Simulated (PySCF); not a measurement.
# C₄H₇NSi: core binding energies at several levels of theory, part 2 of 4

PySCF 2.14.0. Atoms count from 0.

## 5. Core-electron binding energies: PBE0, X2C

The job: settings as JSON, then the geometry in Å.

```
{"job": {"kind": "xps", "xc": "PBE0"}, "charge": 0, "multiplicity": 1}
C     -0.823430     2.893544     0.123596
C     -0.492222     1.726156     0.216359
Si    -0.014260    -0.040504     0.377639
C     -1.533045    -1.120127     0.321533
N      1.007173    -0.435409    -0.999081
C      2.212798    -0.795408    -0.908377
H     -1.114081     3.925650     0.038003
H      0.732236    -0.209229     1.669017
H     -2.029070    -1.016923    -0.655113
H     -1.264534    -2.177913     0.466281
H     -2.245068    -0.830224     1.108980
H      2.773932    -0.890436     0.047814
H      2.793777    -1.045431    -1.816527
```

Level: delta-SCF UKS PBE0, pcX-2 on the ionised atom, pcseg-1 elsewhere, spin-free X2C.

What it wrote:

```text
ground state, core basis on atom 0 (C), 154 functions
  cycle   1  E = -500.97984288  |g| = 5.04e-01
  cycle   2  E = -500.91067774  |g| = 7.37e-01
  cycle   3  E = -501.03724274  |g| = 1.74e-01
  cycle   4  E = -501.04415280  |g| = 4.25e-02
  cycle   5  E = -501.04440646  |g| = 2.97e-02
  cycle   6  E = -501.04462084  |g| = 3.11e-03
  cycle   7  E = -501.04462378  |g| = 1.14e-03
  cycle   8  E = -501.04462431  |g| = 2.03e-04
  E(ground) = -501.04441434 Eh
hole in C 1s of atom 0
  cycle   1  E = -489.81419099  |g| = 1.51e+00
  cycle   2  E = -487.56925540  |g| = 2.21e+00
  cycle   3  E = -490.09559371  |g| = 7.17e-01
  cycle   4  E = -490.30026093  |g| = 4.22e-01
  cycle   5  E = -490.37056467  |g| = 1.82e-01
  cycle   6  E = -490.38496676  |g| = 3.19e-02
  cycle   7  E = -490.38556038  |g| = 1.05e-02
  cycle   8  E = -490.38570025  |g| = 5.42e-03
  cycle   9  E = -490.38576668  |g| = 4.81e-03
  cycle  10  E = -490.38580581  |g| = 2.71e-03
  cycle  11  E = -490.38582686  |g| = 8.22e-04
  cycle  12  E = -490.38582801  |g| = 2.89e-04
  E(ion) = -490.38567420 Eh   <S^2> = 0.8051   hole on atom = 1.000   binding energy = 290.039 eV
ground state, core basis on atom 1 (C), 154 functions
  cycle   1  E = -501.04550499  |g| = 6.17e-02
  cycle   2  E = -501.04491888  |g| = 5.31e-02
  cycle   3  E = -501.04509511  |g| = 4.62e-02
  cycle   4  E = -501.04564375  |g| = 2.47e-03
  cycle   5  E = -501.04564377  |g| = 3.38e-04
  E(ground) = -501.04545898 Eh
hole in C 1s of atom 1
  cycle   1  E = -489.83086728  |g| = 1.51e+00
  cycle   2  E = -488.04936140  |g| = 2.09e+00
  cycle   3  E = -490.16511683  |g| = 6.40e-01
  cycle   4  E = -490.31305863  |g| = 4.28e-01
  cycle   5  E = -490.38379127  |g| = 1.60e-01
  cycle   6  E = -490.39559290  |g| = 3.78e-02
  cycle   7  E = -490.39645953  |g| = 9.83e-03
  cycle   8  E = -490.39659583  |g| = 6.47e-03
  cycle   9  E = -490.39668628  |g| = 4.97e-03
  cycle  10  E = -490.39675869  |g| = 2.60e-03
  cycle  11  E = -490.39677479  |g| = 8.82e-04
  cycle  12  E = -490.39677644  |g| = 3.25e-04
  E(ion) = -490.39662781 Eh   <S^2> = 0.8088   hole on atom = 1.000   binding energy = 289.769 eV
ground state, core basis on atom 2 (Si), 165 functions
  cycle   1  E = -501.11351836  |g| = 2.10e-01
  cycle   2  E = -501.11356397  |g| = 3.73e-02
  cycle   3  E = -501.11346861  |g| = 3.84e-02
  cycle   4  E = -501.11375856  |g| = 1.33e-02
  cycle   5  E = -501.11379735  |g| = 1.37e-03
  cycle   6  E = -501.11379739  |g| = 5.82e-04
  cycle   7  E = -501.11379793  |g| = 1.09e-04
  E(ground) = -501.11374843 Eh
hole in Si 1s of atom 2
  cycle   1  E = -432.24335868  |g| = 4.39e+00
  cycle   2  E = -432.38657734  |g| = 2.03e+00
  cycle   3  E = -432.69362620  |g| = 1.06e+00
  cycle   4  E = -433.16304808  |g| = 5.50e-01
  cycle   5  E = -433.30954938  |g| = 1.61e-01
  cycle   6  E = -433.32229871  |g| = 2.76e-02
  cycle   7  E = -433.32265748  |g| = 9.17e-03
  cycle   8  E = -433.32269779  |g| = 3.79e-03
  cycle   9  E = -433.32270373  |g| = 1.01e-03
  cycle  10  E = -433.32270403  |g| = 3.16e-04
  E(ion) = -433.32271704 Eh   <S^2> = 0.7518   hole on atom = 1.000   binding energy = 1844.688 eV
hole in Si 2p of atom 2
  cycle   1  E = -496.85733053  |g| = 1.23e+00
  cycle   2  E = -496.67020710  |g| = 1.14e+00
  cycle   3  E = -497.03597025  |g| = 5.35e-01
  cycle   4  E = -497.17496823  |g| = 1.75e-01
  cycle   5  E = -497.18889038  |g| = 5.18e-02
  cycle   6  E = -497.19024086  |g| = 1.01e-02
  cycle   7  E = -497.19030035  |g| = 1.62e-03
  cycle   8  E = -497.19030205  |g| = 7.22e-04
  cycle   9  E = -497.19030194  |g| = 1.98e-04
  E(ion) = -497.19029762 Eh   <S^2> = 0.7526   hole on atom = 1.002   binding energy = 106.763 eV
  2p3/2 = 106.586 eV   2p1/2 = 107.204 eV
ground state, core basis on atom 3 (C), 154 functions
  cycle   1  E = -501.04101016  |g| = 5.80e-02
  cycle   2  E = -501.04100800  |g| = 1.39e-02
  cycle   3  E = -501.04097698  |g| = 1.82e-02
  cycle   4  E = -501.04105329  |g| = 3.74e-03
  cycle   5  E = -501.04105517  |g| = 5.96e-04
  cycle   6  E = -501.04105483  |g| = 2.61e-04
  E(ground) = -501.04102283 Eh
hole in C 1s of atom 3
  cycle   1  E = -489.83129948  |g| = 1.51e+00
  cycle   2  E = -489.52127214  |g| = 1.55e+00
  cycle   3  E = -490.35931654  |g| = 2.73e-01
  cycle   4  E = -490.36265689  |g| = 2.39e-01
  cycle   5  E = -490.39268582  |g| = 3.50e-02
  cycle   6  E = -490.39327577  |g| = 1.00e-02
  cycle   7  E = -490.39333503  |g| = 2.03e-03
  cycle   8  E = -490.39333897  |g| = 1.05e-03
  cycle   9  E = -490.39333971  |g| = 7.17e-04
  cycle  10  E = -490.39333953  |g| = 3.37e-04
  E(ion) = -490.39320623 Eh   <S^2> = 0.7626   hole on atom = 1.000   binding energy = 289.742 eV
ground state, core basis on atom 4 (N), 154 functions
  cycle   1  E = -501.05560697  |g| = 7.45e-02
  cycle   2  E = -501.05542827  |g| = 3.76e-02
  cycle   3  E = -501.05529678  |g| = 4.51e-02
  cycle   4  E = -501.05573204  |g| = 6.51e-03
  cycle   5  E = -501.05574345  |g| = 1.83e-03
  cycle   6  E = -501.05574273  |g| = 4.38e-04
  E(ground) = -501.05556031 Eh
hole in N 1s of atom 4
  cycle   1  E = -485.50198979  |g| = 1.87e+00
  cycle   2  E = -483.43948612  |g| = 2.33e+00
  cycle   3  E = -485.83805959  |g| = 7.64e-01
  cycle   4  E = -486.18432868  |g| = 2.70e-01
  cycle   5  E = -486.19261600  |g| = 2.08e-01
  cycle   6  E = -486.21062770  |g| = 9.11e-02
  cycle   7  E = -486.21462562  |g| = 1.10e-02
  cycle   8  E = -486.21470273  |g| = 4.38e-03
  cycle   9  E = -486.21472596  |g| = 2.05e-03
  cycle  10  E = -486.21473738  |g| = 1.04e-03
  cycle  11  E = -486.21474029  |g| = 5.14e-04
  cycle  12  E = -486.21474017  |g| = 1.36e-04
  E(ion) = -486.21449054 Eh   <S^2> = 0.7750   hole on atom = 1.000   binding energy = 403.846 eV
ground state, core basis on atom 5 (C), 154 functions
  cycle   1  E = -501.04330399  |g| = 6.99e-02
  cycle   2  E = -501.04234318  |g| = 7.77e-02
  cycle   3  E = -501.04344516  |g| = 3.08e-02
  cycle   4  E = -501.04365236  |g| = 4.22e-03
  cycle   5  E = -501.04365747  |g| = 1.01e-03
  cycle   6  E = -501.04365794  |g| = 9.42e-05
  E(ground) = -501.04351362 Eh
hole in C 1s of atom 5
  cycle   1  E = -489.76330956  |g| = 1.50e+00
  cycle   2  E = -487.94362765  |g| = 2.05e+00
  cycle   3  E = -489.96822151  |g| = 7.62e-01
  cycle   4  E = -490.25227984  |g| = 3.96e-01
  cycle   5  E = -490.30443768  |g| = 2.11e-01
  cycle   6  E = -490.32211737  |g| = 7.92e-02
  cycle   7  E = -490.32502111  |g| = 2.63e-02
  cycle   8  E = -490.32537639  |g| = 9.55e-03
  cycle   9  E = -490.32547499  |g| = 3.96e-03
  cycle  10  E = -490.32551339  |g| = 2.83e-03
  cycle  11  E = -490.32553540  |g| = 1.61e-03
  cycle  12  E = -490.32554487  |g| = 6.46e-04
  cycle  13  E = -490.32554545  |g| = 1.78e-04
  E(ion) = -490.32539990 Eh   <S^2> = 0.7956   hole on atom = 1.000   binding energy = 291.655 eV
```

Run time: 1.9 min. Hardware: 1 thread of Arm Neoverse N1, shared host; peak memory 0.63 GiB.

The holes in one table. −ε is the ground-state orbital energy:

```tsv
hole	stands for	environment	ΔSCF (eV; 2p as the shell's mean)	−ε (eV)	⟨S²⟩
C1s on C0	C0	terminal alkyne carbon	290.04	278.6	0.805
C1s on C1	C1	alkyne carbon	289.77	278.2	0.809
Si1s on Si2	Si2	silicon bonded to 2 C, N, H	1844.69	1807.0	0.752
Si2p on Si2	Si2	silicon bonded to 2 C, N, H	106.79	99.9	0.753
C1s on C3	C3	methyl carbon bonded to Si	289.74	278.1	0.763
N1s on N4	N4	imine nitrogen	403.85	391.4	0.775
C1s on C5	C5	C=N carbon	291.65	280.0	0.796
```

With the spin-orbit splitting: Si2 2p3/2 106.59, 2p1/2 107.20 eV. The table gives each 2p level as the mean over the whole 2p shell (two parts 2p3/2, one part 2p1/2), which differs a little from the single hole in the log.

## 6. Core-electron binding energies: PBE, X2C

The job, as its differences from that of step 5:

```diff
@@ -1,2 +1,2 @@
-{"job": {"kind": "xps", "xc": "PBE0"}, "charge": 0, "multiplicity": 1}
+{"job": {"kind": "xps", "xc": "PBE"}, "charge": 0, "multiplicity": 1}
 C     -0.823430     2.893544     0.123596
```

Level: delta-SCF UKS PBE, pcX-2 on the ionised atom, pcseg-1 elsewhere, spin-free X2C.

What it wrote:

```text
ground state, core basis on atom 0 (C), 154 functions
  cycle   1  E = -500.89412702  |g| = 6.49e-01
  cycle   2  E = -500.61303255  |g| = 1.21e+00
  cycle   3  E = -500.96555094  |g| = 3.97e-01
  cycle   4  E = -501.00348642  |g| = 7.58e-02
  cycle   5  E = -501.00337494  |g| = 8.10e-02
  cycle   6  E = -501.00503878  |g| = 9.56e-03
  cycle   7  E = -501.00506279  |g| = 3.18e-03
  cycle   8  E = -501.00506664  |g| = 6.98e-04
  cycle   9  E = -501.00506529  |g| = 9.30e-05
  E(ground) = -501.00477818 Eh
hole in C 1s of atom 0
  cycle   1  E = -489.78945571  |g| = 1.52e+00
  cycle   2  E = -485.47628636  |g| = 2.76e+00
  cycle   3  E = -488.99204107  |g| = 1.33e+00
  cycle   4  E = -490.25393574  |g| = 4.56e-01
  cycle   5  E = -490.27584859  |g| = 4.07e-01
  cycle   6  E = -490.35899203  |g| = 8.72e-02
  cycle   7  E = -490.36192632  |g| = 4.28e-02
  cycle   8  E = -490.36259724  |g| = 2.44e-02
  cycle   9  E = -490.36288617  |g| = 6.52e-03
  cycle  10  E = -490.36290322  |g| = 3.24e-03
  cycle  11  E = -490.36290931  |g| = 1.29e-03
  cycle  12  E = -490.36291055  |g| = 3.07e-04
  E(ion) = -490.36268316 Eh   <S^2> = 0.7833   hole on atom = 1.000   binding energy = 289.586 eV
ground state, core basis on atom 1 (C), 154 functions
  cycle   1  E = -501.00560164  |g| = 7.71e-02
  cycle   2  E = -501.00320731  |g| = 1.00e-01
  cycle   3  E = -501.00392935  |g| = 8.48e-02
  cycle   4  E = -501.00580092  |g| = 9.80e-03
  cycle   5  E = -501.00582494  |g| = 2.62e-03
  cycle   6  E = -501.00582618  |g| = 3.59e-04
  E(ground) = -501.00556255 Eh
hole in C 1s of atom 1
  cycle   1  E = -489.80407169  |g| = 1.52e+00
  cycle   2  E = -485.95483804  |g| = 2.78e+00
  cycle   3  E = -489.33859867  |g| = 1.21e+00
  cycle   4  E = -490.23156232  |g| = 5.51e-01
  cycle   5  E = -490.27635437  |g| = 4.50e-01
  cycle   6  E = -490.36392139  |g| = 1.21e-01
  cycle   7  E = -490.37107109  |g| = 4.04e-02
  cycle   8  E = -490.37159004  |g| = 2.44e-02
  cycle   9  E = -490.37190952  |g| = 5.61e-03
  cycle  10  E = -490.37192938  |g| = 2.49e-03
  cycle  11  E = -490.37193632  |g| = 1.28e-03
  cycle  12  E = -490.37193898  |g| = 4.44e-04
  E(ion) = -490.37172678 Eh   <S^2> = 0.7825   hole on atom = 1.000   binding energy = 289.361 eV
ground state, core basis on atom 2 (Si), 165 functions
  cycle   1  E = -501.07430578  |g| = 2.69e-01
  cycle   2  E = -501.07397816  |g| = 6.38e-02
  cycle   3  E = -501.07213453  |g| = 1.04e-01
  cycle   4  E = -501.07441587  |g| = 3.64e-02
  cycle   5  E = -501.07468968  |g| = 5.01e-03
  cycle   6  E = -501.07469542  |g| = 2.88e-03
  cycle   7  E = -501.07469824  |g| = 5.13e-04
  cycle   8  E = -501.07469823  |g| = 1.22e-04
  E(ground) = -501.07463156 Eh
hole in Si 1s of atom 2
  cycle   1  E = -432.23878185  |g| = 4.42e+00
  cycle   2  E = -431.38549074  |g| = 2.66e+00
  cycle   3  E = -431.45524531  |g| = 1.73e+00
  cycle   4  E = -432.82711368  |g| = 9.56e-01
  cycle   5  E = -433.22648479  |g| = 4.43e-01
  cycle   6  E = -433.32038281  |g| = 1.18e-01
  cycle   7  E = -433.32603197  |g| = 6.05e-02
  cycle   8  E = -433.32742496  |g| = 2.98e-02
  cycle   9  E = -433.32784981  |g| = 6.23e-03
  cycle  10  E = -433.32786975  |g| = 2.31e-03
  cycle  11  E = -433.32787247  |g| = 4.39e-04
  E(ion) = -433.32788312 Eh   <S^2> = 0.7514   hole on atom = 1.000   binding energy = 1843.483 eV
hole in Si 2p of atom 2
  cycle   1  E = -496.82876031  |g| = 1.24e+00
  cycle   2  E = -495.99755171  |g| = 1.63e+00
  cycle   3  E = -496.73571829  |g| = 8.72e-01
  cycle   4  E = -497.09497259  |g| = 3.71e-01
  cycle   5  E = -497.15570746  |g| = 1.33e-01
  cycle   6  E = -497.16440848  |g| = 3.71e-02
  cycle   7  E = -497.16516937  |g| = 1.14e-02
  cycle   8  E = -497.16522886  |g| = 4.50e-03
  cycle   9  E = -497.16523597  |g| = 2.16e-03
  cycle  10  E = -497.16523868  |g| = 3.03e-04
  E(ion) = -497.16522581 Eh   <S^2> = 0.7517   hole on atom = 1.002   binding energy = 106.380 eV
  2p3/2 = 106.206 eV   2p1/2 = 106.831 eV
ground state, core basis on atom 3 (C), 154 functions
  cycle   1  E = -501.00158173  |g| = 7.31e-02
  cycle   2  E = -501.00148598  |g| = 2.69e-02
  cycle   3  E = -501.00122208  |g| = 4.27e-02
  cycle   4  E = -501.00162676  |g| = 1.35e-02
  cycle   5  E = -501.00166907  |g| = 2.73e-03
  cycle   6  E = -501.00167260  |g| = 1.32e-03
  cycle   7  E = -501.00167241  |g| = 2.05e-04
  E(ground) = -501.00162251 Eh
hole in C 1s of atom 3
  cycle   1  E = -489.80246311  |g| = 1.52e+00
  cycle   2  E = -488.22286143  |g| = 2.21e+00
  cycle   3  E = -490.21188618  |g| = 5.41e-01
  cycle   4  E = -490.17077876  |g| = 6.06e-01
  cycle   5  E = -490.33780707  |g| = 2.31e-01
  cycle   6  E = -490.36237322  |g| = 9.29e-02
  cycle   7  E = -490.36566464  |g| = 4.53e-02
  cycle   8  E = -490.36664290  |g| = 7.67e-03
  cycle   9  E = -490.36667539  |g| = 2.66e-03
  cycle  10  E = -490.36668015  |g| = 9.60e-04
  cycle  11  E = -490.36668141  |g| = 4.05e-04
  E(ion) = -490.36647500 Eh   <S^2> = 0.7603   hole on atom = 1.000   binding energy = 289.397 eV
ground state, core basis on atom 4 (N), 154 functions
  cycle   1  E = -501.01560116  |g| = 9.24e-02
  cycle   2  E = -501.01470202  |g| = 6.90e-02
  cycle   3  E = -501.01357239  |g| = 9.86e-02
  cycle   4  E = -501.01570572  |g| = 1.66e-02
  cycle   5  E = -501.01576588  |g| = 6.05e-03
  cycle   6  E = -501.01577544  |g| = 1.28e-03
  cycle   7  E = -501.01577810  |g| = 1.37e-04
  E(ground) = -501.01552726 Eh
hole in N 1s of atom 4
  cycle   1  E = -485.47358394  |g| = 1.88e+00
  cycle   2  E = -482.57546984  |g| = 2.74e+00
  cycle   3  E = -483.66387363  |g| = 1.68e+00
  cycle   4  E = -486.10942074  |g| = 3.13e-01
  cycle   5  E = -486.11377070  |g| = 3.54e-01
  cycle   6  E = -486.16228652  |g| = 2.08e-01
  cycle   7  E = -486.18179716  |g| = 8.78e-02
  cycle   8  E = -486.18582129  |g| = 2.55e-02
  cycle   9  E = -486.18629424  |g| = 1.07e-02
  cycle  10  E = -486.18635870  |g| = 3.17e-03
  cycle  11  E = -486.18636488  |g| = 1.44e-03
  cycle  12  E = -486.18636658  |g| = 5.91e-04
  cycle  13  E = -486.18636656  |g| = 2.13e-04
  E(ion) = -486.18602515 Eh   <S^2> = 0.7676   hole on atom = 1.000   binding energy = 403.531 eV
ground state, core basis on atom 5 (C), 154 functions
  cycle   1  E = -501.00369726  |g| = 8.56e-02
  cycle   2  E = -501.00015341  |g| = 1.34e-01
  cycle   3  E = -501.00343049  |g| = 5.68e-02
  cycle   4  E = -501.00413572  |g| = 1.38e-02
  cycle   5  E = -501.00418731  |g| = 3.16e-03
  cycle   6  E = -501.00418854  |g| = 4.51e-04
  E(ground) = -501.00399037 Eh
hole in C 1s of atom 5
  cycle   1  E = -489.74019903  |g| = 1.51e+00
  cycle   2  E = -485.91035179  |g| = 2.76e+00
  cycle   3  E = -487.40079942  |g| = 1.69e+00
  cycle   4  E = -488.84884919  |g| = 1.23e+00
  cycle   5  E = -490.24950101  |g| = 2.97e-01
  cycle   6  E = -490.28443776  |g| = 1.58e-01
  cycle   7  E = -490.29343186  |g| = 1.45e-01
  cycle   8  E = -490.30221268  |g| = 7.86e-02
  cycle   9  E = -490.30417600  |g| = 5.52e-02
  cycle  10  E = -490.30539726  |g| = 2.47e-02
  cycle  11  E = -490.30592308  |g| = 3.10e-03
  cycle  12  E = -490.30592857  |g| = 1.41e-03
  cycle  13  E = -490.30592931  |g| = 3.89e-04
  E(ion) = -490.30573307 Eh   <S^2> = 0.7827   hole on atom = 1.000   binding energy = 291.114 eV
```

Wall time 59 s (1 thread of Arm Neoverse N1, shared host); peak memory 0.57 GiB.

Binding energies by hole, beside the orbital energy of the ground state; the difference holds orbital relaxation and, for a density functional, its self-interaction error:

```tsv
hole	stands for	environment	ΔSCF (eV; 2p as the shell's mean)	−ε (eV)	⟨S²⟩
C1s on C0	C0	terminal alkyne carbon	289.59	269.3	0.783
C1s on C1	C1	alkyne carbon	289.36	268.9	0.783
Si1s on Si2	Si2	silicon bonded to 2 C, N, H	1843.48	1783.8	0.751
Si2p on Si2	Si2	silicon bonded to 2 C, N, H	106.41	94.3	0.752
C1s on C3	C3	methyl carbon bonded to Si	289.40	268.9	0.760
N1s on N4	N4	imine nitrogen	403.53	380.5	0.768
C1s on C5	C5	C=N carbon	291.11	270.6	0.783
```

With the spin-orbit splitting: Si2 2p3/2 106.21, 2p1/2 106.83 eV. The table gives each 2p level as the mean over the whole 2p shell (two parts 2p3/2, one part 2p1/2), which differs a little from the single hole in the log.

(Continued in part 3 of 4.)
